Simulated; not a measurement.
# NiP3: a trial structure relaxed, part 2 of 2

Where does NiP3 go from the start given, Cu3Au (L1_2) type (Pm-3m, No. 221)?

DFT PBE, scalar-relativistic, plane waves, PAW. Earlier steps stand in the parts before.

**4. Full relaxation (candidate A)**

input.yaml reads:

```yaml
crystal:
  lattice:
    - [3.7732851176, 0.0, 0.0]
    - [0.0, 3.7732851176, 0.0]
    - [0.0, 0.0, 3.7732851176]
  atoms:
    - { symbol: Ni, position: [0.0, 0.0, 0.0] }
    - { symbol: P, position: [0.0, 0.5, 0.5] }
    - { symbol: P, position: [0.5, 0.0, 0.5] }
    - { symbol: P, position: [0.5, 0.5, 0.0] }
basis:
  ecutwfc: 420
kpoints:
  mp_grid: { grid: [12, 12, 12] }
hamiltonian:
  xc: pbe
scf:
  occupations: { method: gaussian, width: 0.1 }
output:
  forces: true
  stress: true
  eigenvalues: true
  write_density: true
  write_potential: true
  elf: true
  volumetric_format: npy
relax:
  adjacent_minimum: "off"
  f_tol: 0.01
  max_steps: 80
  cell: { stress_tol: 0.05 }
```

Command:

```sh
$ dft run input.yaml --threads 1 --pin off --max-ram 2560MiB --backend cpu --events-out ev --progress --plain --runs-dir out
```

The log of the run (excerpt; [...] marks lines left out):

```text
Warning: RAYON_NUM_THREADS=1 ignored (pool sized by the plan → 1); use --threads N
[...]
Pseudopotentials: kind: paw
Pseudopotential: Ni, paw, valence charge 18, recommended cutoff 420 eV (normal), Ni.paw
Pseudopotential: P, paw, valence charge 5, recommended cutoff 420 eV (normal), P.paw
Functional definition: PBE
[...]
Crystal: 4 atoms, lattice volume = 53.723 Å³
Basis set: ecut = 420 eV, 1021 PW (Γ), exchange–correlation on 54×54×54 points (8 copies of the dense FFT grid, shifted against one another)
Bands: 21, of which v1, the nominal top of the filled ones, is band 17 counted from 1 (16 counted from 0)
Symmetry: 48 space group operations
Space group: Pm-3m (ITA 221), of the structure as read, at distance tolerance 3.8e-5 Å
k-points: 84 of 1728
[...]
SCF iter   1: F=—  HF=-8104.708740 eV  |F-HF|=—  |Δ(HF+E_count)|=         —  Δρ=3.83e-2  dr2=7.29e-1  ethr=1.77e-3  ⟨swp⟩=6.0  Hψ=8780  notcnv=0
[...]
        0.033539       0.000000      -0.000000
        0.000000       0.033539      -0.000000
       -0.000000      -0.000000       0.033539
  P = ⅓ Tr σ = 0.0335 GPa (0.335 kbar)
--- Band table (eV; the first three rows and the last of 84) ---
[... band rows left out ...]
[...]
--- Relaxed structure (2 steps of the walk, 2 accepted, 1 SCFs on fresh bases) ---
  F+E_penalty+E_count = -8104.65213720 eV   max|allowed force component| = 4.207e-30 eV/Å   (the final SCF, on the basis selected at the relaxed cell)
  cell:  # Å, volume = 53.7562 Å³
    - [3.7740655193634685, -3.209883240645393e-35, 0.0]
    - [-4.012354050806741e-35, 3.7740655193634685, 8.024708101613482e-36]
    - [0.0, 8.024708101613482e-36, 3.7740655193634685]
  atoms:
    - { symbol: Ni, position: [6.645989379538992e-38, 7.854549544476363e-90, -3.3229946897694953e-38] }
    - { symbol: P, position: [-3.322994689769493e-37, 0.49999999999999994, 0.49999999999999994] }
    - { symbol: P, position: [0.49999999999999994, 6.645989379538909e-38, 0.49999999999999994] }
    - { symbol: P, position: [0.49999999999999994, 0.49999999999999994, -4.984492034654236e-38] }
```

Wall time 37 s (1 thread of AMD EPYC (Zen 3), shared host); peak memory 0.41 GiB.

Step by step:

| step | E - E(step 1) (eV/cell) | largest force component (eV/Å) | pressure (GPa) | volume (Å³) |
| --- | --- | --- | --- | --- |
| 1 | 0.0000 | 0.0000 | 0.10 | 53.72 |
| 2 | 0.0000 | 0.0000 | 0.03 | 53.76 |
| 3 | 0.0000 | 0.0000 | 0.03 | 53.76 |

Step 1 is the start. Step 3 repeats the geometry before it on a plane-wave basis chosen anew for that cell, so its energy need not be comparable with the rows above.

|  | before | after | change |
| --- | --- | --- | --- |
| a (Å) | 3.773 | 3.774 | 0.0 % |
| b (Å) | 3.773 | 3.774 | 0.0 % |
| c (Å) | 3.773 | 3.774 | 0.0 % |
| volume (Å³/atom) | 13.43 | 13.44 | +0.1 % |
| shortest distance (Å) | 2.668 | 2.669 | 0.0 % |
| space group (0.01 Å) | Pm-3m | Pm-3m | same |

The run keeps the 48 symmetry operations of the start, so it could not have lowered the symmetry.

Density in a lattice plane of the grid's cell (edges 3.77 and 3.77 Å, at 0.000 of the third edge), which holds Ni and P.

Ten even steps from ' ' (0.06 e/Å³) to '@' (60.91 e/Å³):
```
##++--..                                  ..--++
::::..                                      ..::
                                                
                                                
                                                
                                                
                                                
                                                
                                                
                                                
                                                
                                                
                                                
                                                
                                                
                                                
                                                
::::..                                      ..::
##++--..                                  ..--++
@@##==..                                  ..==##
```
Columns run along the first of these edges and rows up along the second, over one cell in 24 and 20 even steps from the bottom left corner. Atoms in the plane (fractional): Ni at (0.00, 1.00), P at (0.50, 0.50).

ELF in the same plane.

Ten even steps from ' ' (0.01) to '@' (0.78):
```
%%##**==--::..........................::--==**##
++++==--::::....::::::::::::::::::....::::--==++
==----::::..::::------------------::::..::::----
::::::::..::::--==++**********++==--::::..::::::
........::::==++##%%%%%%%%%%%%%%##++==::::......
......::--==**##@@@@@@@@@@@@@@@@@@##**==--::....
....::::--++##@@@@@@%%##**##%%@@@@@@##++--::::..
......::==**%%@@@@%%==::..::==%%@@@@%%**==::....
......::==##%%@@%%++..      ..++%%@@%%##==::....
......::==##%%@@%%==          ==%%@@%%##==::....
......::==##%%@@%%++..      ..++%%@@%%##==::....
......::==**%%@@@@%%==::..::==%%@@@@%%**==::....
....::::--++##@@@@@@%%##**##%%@@@@@@##++--::::..
......::--==**##@@@@@@@@@@@@@@@@@@##**==--::....
........::::==++##%%%%%%%%%%%%%%##++==::::......
::::::::..::::--==++**********++==--::::..::::::
==----::::..::::------------------::::..::::----
++++==--::::....::::::::::::::::::....::::--==++
%%##**==--::..........................::--==**##
@@%%**==--::..........................::--==**%%
```
Columns run along the first of these edges and rows up along the second, over one cell in 24 and 20 even steps from the bottom left corner. Atoms in the plane (fractional): Ni at (0.00, 1.00), P at (0.50, 0.50).

Both are smooth fields of the valence electrons: close to the nuclei they are not physical.

Maxima of ELF outside the ion cores: 0.79 in the shell around P, 0.9 Å from P.

**5. The same system, input altered**

input.yaml reads:

```yaml
crystal:
  lattice:
    - [3.7740655194, 0.0, 0.0]
    - [0.0, 3.7740655194, 0.0]
    - [0.0, 0.0, 3.7740655194]
  atoms:
    - { symbol: Ni, position: [0.0, 0.0, 0.0] }
    - { symbol: P, position: [0.0, 0.5, 0.5] }
    - { symbol: P, position: [0.5, 0.0, 0.5] }
    - { symbol: P, position: [0.5, 0.5, 0.0] }
basis:
  ecutwfc: 420
kpoints:
  mp_grid: { grid: [12, 12, 12] }
hamiltonian:
  xc: pbe
scf:
  occupations: { method: gaussian, width: 0.1 }
  max_iter: 75
output:
  forces: true
  eigenvalues: true
  stress: true
total_charge: 6
```

Command:

```sh
$ dft run input.yaml --threads 1 --pin off --max-ram 2560MiB --backend cpu --events-out ev --progress --plain --runs-dir out
```

The log of the run (excerpt; [...] marks lines left out):

```text
Warning: RAYON_NUM_THREADS=1 ignored (pool sized by the plan → 1); use --threads N
[...]
[... 4 set-up lines as earlier in the session ...]
[...]
Crystal: 4 atoms, lattice volume = 53.756 Å³
Basis set: ecut = 420 eV, 1021 PW (Γ), exchange–correlation on 54×54×54 points (8 copies of the dense FFT grid, shifted against one another)
Bands: 18, of which v1, the nominal top of the filled ones, is band 14 counted from 1 (13 counted from 0)
[... 2 set-up lines as earlier in the session ...]
k-points: 84 of 1728
[...]
SCF iter   1: F=—  HF=-8380.882249 eV  |F-HF|=—  |Δ(HF+E_count)|=         —  Δρ=1.03e0  dr2=4.79e2  ethr=1.77e-3  ⟨swp⟩=5.9  Hψ=8947  notcnv=0
[...]
SCF converged after 15 iterations
Free energy (F): -8174.433137 eV
[...]
E sigma→0 (E₀):  -8174.421697 eV
Entropy (-TS):   -0.022880 eV (-5.720 meV/atom)
Fermi energy:    10.231335 eV
[...]
--- Forces (eV/Å), atoms counted from 1 ---
  atom   1  Ni    -0.00000000    -0.00000000     0.00000000
  atom   2  P      0.00000000     0.00000000    -0.00000000
  atom   3  P      0.00000000    -0.00000000     0.00000000
  atom   4  P      0.00000000    -0.00000000     0.00000000
[...]
--- Stress (GPa, compression-positive) ---
       42.257626       0.000000       0.000000
        0.000000      42.257626       0.000000
        0.000000       0.000000      42.257626
  P = ⅓ Tr σ = 42.2576 GPa (422.576 kbar)
--- Band table (eV; the first three rows and the last of 84) ---
  k-point 0: bands = ["-92.6295", "-52.8263", "-52.8263", "-52.8263", "-2.0183", "5.7354", "5.7354", "7.9888", "7.9888", "7.9888", "9.5482", "9.5482", "9.5482", "10.1922", "10.1922", "13.4261", "14.8333", "14.8333"]
[...]
```

It took 19 s on 1 thread of AMD EPYC (Zen 3), shared host; peak memory 0.38 GiB.

**6. Can this result be trusted?**

The program finished normally. It gives a pressure of 42 GPa, far from the sound run.

In the input, total_charge is 6. The net charge is not the one intended, so the run treats another number of electrons.

To undo it: delete total_charge (the default then holds).

| run | ending | energy change | pressure (GPa) | gap (eV) | force (eV/Å) | cycles | time |
| --- | --- | --- | --- | --- | --- | --- | --- |
| step 4 | converged | - | 0.0 | 0.00 | 0.00 | - | 37 s |
| altered | converged | not comparable | 42.3 | 0.00 | 0.00 | 15 | 19 s |

Total energies don't compare across a change of charge; the pressure goes from 0.0 to 42.3 GPa. A charged periodic cell is neutralised by a uniform background, so its energy and pressure also depend on the cell's size.

**7. Ranking**

This closing draws on all 2 parts.

Formation energies count from the elements, computed with the same settings in runs not shown here.

Rows marked E are candidates relaxed earlier by the same steps.

| candidate | start | space group at the end | atoms | volume (Å³/atom) | energy above the lowest (meV/atom) | gap on the mesh (eV) | formation energy (eV/atom) |
| --- | --- | --- | --- | --- | --- | --- | --- |
| E1 | Ni3Sn (D0_19) type (P6_3/mmc, No. 194) | P6_3/mmc | 8 | 27.71 | 0.0 | 0.00 | +0.053 |
| A | Cu3Au (L1_2) type (Pm-3m, No. 221) | Pm-3m | 4 | 13.44 | 471.2 | 0.00 | +0.524 |

In words: E1 (P6_3/mmc) is lowest, 471 meV/atom under A. The ranking holds among these candidates alone. The lowest formation energy here, +0.05 eV/atom, is positive, so the elements lie lower than the structures tried; another structure of the compound can lie lower. A spin-polarised run here lost its starting moments, which speaks against magnetism, though one start doesn't rule it out.
